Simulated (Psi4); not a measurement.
# U-wB97X-D/def2-SVP (sweep point 6) run of [B2H2F2]− (SMILES [BH2-]B(F)F)

What is the vertical electron affinity of [B2H2F2]− at U-wB97X-D/def2-SVP (sweep point 6)? The job is set up through a Python script.

The results are computed with Psi4 1.11.

4 further runs of the same task are left out: 4 set aside as unsound or not needed.

### Step 1. The structure to begin with

[B2H2F2]− has 6 atoms, charge -1, and is taken as a doublet. As SMILES, `[BH2-]B(F)F`. Geometry: relaxed at GFN2-xTB.

Bond lengths: B1–B2 1.572 Å, B2–F3 1.417 Å, B2–F4 1.416 Å, B1–H5 1.209 Å, B1–H6 1.208 Å. Angles: B1–B2–F3 127.4°, B1–B2–F4 127.5°, F3–B2–F4 105.1°, B2–B1–H5 123.6°, B2–B1–H6 123.6°, H5–B1–H6 112.7°.

### Step 2. A single-point energy at U-wB97X-D/def2-SVP (sweep point 6)

Input file job.py:

```python
import psi4

psi4.set_memory('1600 MB')
psi4.set_num_threads(1)
psi4.core.set_output_file('run.log', False)

molecule = psi4.geometry("""
-1 2
B     -0.61998135     1.42209450    -0.41696807
B      0.52846191    -1.20723264     0.35356776
F     -0.09805789    -3.61209810    -0.64403756
F      2.40528121    -1.68591916     2.20043489
H     -2.22921542     1.67936181    -2.01730154
H      0.01351154     3.40379359     0.52430451
units au
symmetry c1
""")

options = {'basis': 'def2-SVP', 'reference': 'uks', 'puream': True, 'scf_type': 'pk', 'dft_radial_points': 99, 'dft_spherical_points': 590, 'maxiter': 150}
psi4.set_options(options)

result = psi4.energy("wb97x-d")
print('E =', round(result, 9))
```

The run is started by

```bash
$ python job.py
```

run.log:

```text
[...]
  Running in c1 symmetry.
[...]
  Nuclear repulsion =   91.248502672931494
[...]
  Multiplicity = 2
[...]
  Nalpha       = 16
  Nbeta        = 15
[...]
    Number of basis functions: 66
[...]
   @UKS iter   1:  -250.29530016022466   -9.62184e-01   7.74340e-03 ADIIS/DIIS
[...]
   @UKS iter   8:  -250.42718325510555   -5.00673e-08   9.48410e-07 DIIS
[...]
   @S^2 Observed:                7.519896471E-01
[...]
    Orbital Energies [Eh]
    ---------------------
    Alpha Occupied:
       1A    -24.583018     2A    -24.582792     3A     -6.703846
       4A     -6.591380     5A     -1.059317     6A     -1.024677
       7A     -0.433876     8A     -0.380333     9A     -0.362251
      10A     -0.331616    11A     -0.308268    12A     -0.283207
      13A     -0.260340    14A     -0.183785    15A     -0.182700
      16A     -0.036538
    Alpha Virtual:
      17A      0.342373    18A      0.389628    19A      0.396347
      20A      0.432951    21A      0.492702    22A      0.503031
      23A      0.522577    24A      0.576043    25A      0.610460
[...]
  @UKS Final Energy:  -250.42718325510555
   => Energetics <=
    Nuclear Repulsion Energy =             91.2485026729314939
    One-Electron Energy =                -534.5746597296515574
    Two-Electron Energy =                 213.8511789632052853
    DFT Exchange-Correlation Energy =     -20.9510653061230734
    Empirical Dispersion Energy =          -0.0011398554677147
    VV10 Nonlocal Energy =                  0.0000000000000000
    Total Energy =                       -250.4271832551055468
[...]
 Multipole Moments:
 ------------------------------------------------------------------------------------
     Multipole            Electronic (a.u.)      Nuclear  (a.u.)        Total (a.u.)
 ------------------------------------------------------------------------------------
 L = 1.  Multiply by 2.5417464519 to convert [e a0] to [Debye]
 Dipole X            :          2.1437201           -1.5402047            0.6035154
 Dipole Y            :         -4.9131333            3.5327916           -1.3803417
 Dipole Z            :          1.4434802           -1.0375927            0.4058875
 Magnitude           :                                                    1.5602304
[...]
```

The script printed:

```text
E = -250.427183255
```

Wall time 11 s (1 thread of Intel Xeon Platinum 8488C (Sapphire Rapids), shared host); peak memory 0.8 GiB.

### Step 3. Singlet [B2H2F2]2−, same level

Input file job.py:

```python
import psi4

psi4.set_memory(1600000000)
psi4.set_num_threads(1)
psi4.core.set_output_file('psi4.out', False)

m = psi4.geometry("""
-2 1
B     -0.61998135     1.42209450    -0.41696807
B      0.52846191    -1.20723264     0.35356776
F     -0.09805789    -3.61209810    -0.64403756
F      2.40528121    -1.68591916     2.20043489
H     -2.22921542     1.67936181    -2.01730154
H      0.01351154     3.40379359     0.52430451
units au
symmetry c1
""")

psi4.set_options(dict(puream=True, scf_type='pk', dft_radial_points=99, dft_spherical_points=590))

result, w = psi4.energy("wb97x-d/def2-SVP", return_wfn=True)
print(f'wb97x-d/def2-SVP energy: {result:.10f} Eh')
```

The run is started by

```bash
$ python job.py
```

psi4.out:

```text
[...]
  Running in c1 symmetry.
[...]
  Nuclear repulsion =   91.248502672931494
[...]
  Multiplicity = 1
[...]
  Nalpha       = 16
  Nbeta        = 16
[...]
    Number of basis functions: 66
[...]
   @RKS iter   1:  -249.88866486342178   -5.55549e-01   1.06857e-02 DIIS/ADIIS
[...]
   @RKS iter   8:  -250.20337027200080   -6.58289e-08   6.62854e-07 DIIS
[...]
    Orbital Energies [Eh]
    ---------------------
    Doubly Occupied:
       1A    -24.356834     2A    -24.356595     3A     -6.437450
       4A     -6.325132     5A     -0.834892     6A     -0.801299
       7A     -0.203994     8A     -0.139599     9A     -0.130014
      10A     -0.105633    11A     -0.075097    12A     -0.061704
      13A     -0.042324    14A      0.062654    15A      0.083654
      16A      0.239616
[...]
  @RKS Final Energy:  -250.20337027200080
   => Energetics <=
    Nuclear Repulsion Energy =             91.2485026729314939
    One-Electron Energy =                -541.5860913041470894
    Two-Electron Energy =                 221.2129156168442137
    DFT Exchange-Correlation Energy =     -21.0775574021617160
    Empirical Dispersion Energy =          -0.0011398554677147
    VV10 Nonlocal Energy =                  0.0000000000000000
    Total Energy =                       -250.2033702720007966
[...]
 Multipole Moments:
 ------------------------------------------------------------------------------------
     Multipole            Electronic (a.u.)      Nuclear  (a.u.)        Total (a.u.)
 ------------------------------------------------------------------------------------
 L = 1.  Multiply by 2.5417464519 to convert [e a0] to [Debye]
 Dipole X            :          3.0334047           -1.5402047            1.4932000
 Dipole Y            :         -6.9568063            3.5327916           -3.4240147
 Dipole Z            :          2.0440796           -1.0375927            1.0064869
 Magnitude           :                                                    3.8686611
[...]
```

On the terminal:

```text
wb97x-d/def2-SVP energy: -250.2033702720 Eh
```

Wall time 7.5 s (1 thread of Intel Xeon Platinum 8488C (Sapphire Rapids), shared host); peak memory 0.8 GiB.

### Step 4. What came out

At U-wB97X-D/def2-SVP (sweep point 6):

| quantity | value |
| --- | --- |
| doublet [B2H2F2]−: total energy | -250.42718 Eh |
| doublet [B2H2F2]−: HOMO energy (highest over α and β) | -0.99 eV |
| doublet [B2H2F2]−: LUMO energy (lowest over α and β) | 5.60 eV |
| doublet [B2H2F2]−: dispersion energy | -2.99 kJ/mol |
| doublet [B2H2F2]−: ⟨S²⟩ | 0.752 |
| singlet [B2H2F2]2−: total energy | -250.20337 Eh |
| singlet [B2H2F2]2−: HOMO energy | 6.52 eV |
| singlet [B2H2F2]2−: LUMO energy | 15.87 eV |
| singlet [B2H2F2]2−: HOMO–LUMO gap (to an unbound level, set by the basis) | 9.35 eV |
| singlet [B2H2F2]2−: dispersion energy | -2.99 kJ/mol |
| vertical electron affinity (to the singlet dianion) | -6.090 eV |

**Reading.** The dianion lies 6.09 eV (588 kJ/mol) above the anion: the electron isn't bound at this level, and such a value depends on the basis. Without diffuse functions anions come out too high. The HOMO (singlet [B2H2F2]2−) lies at positive energy, 6.52 eV; only total energies tell whether the electron is bound.
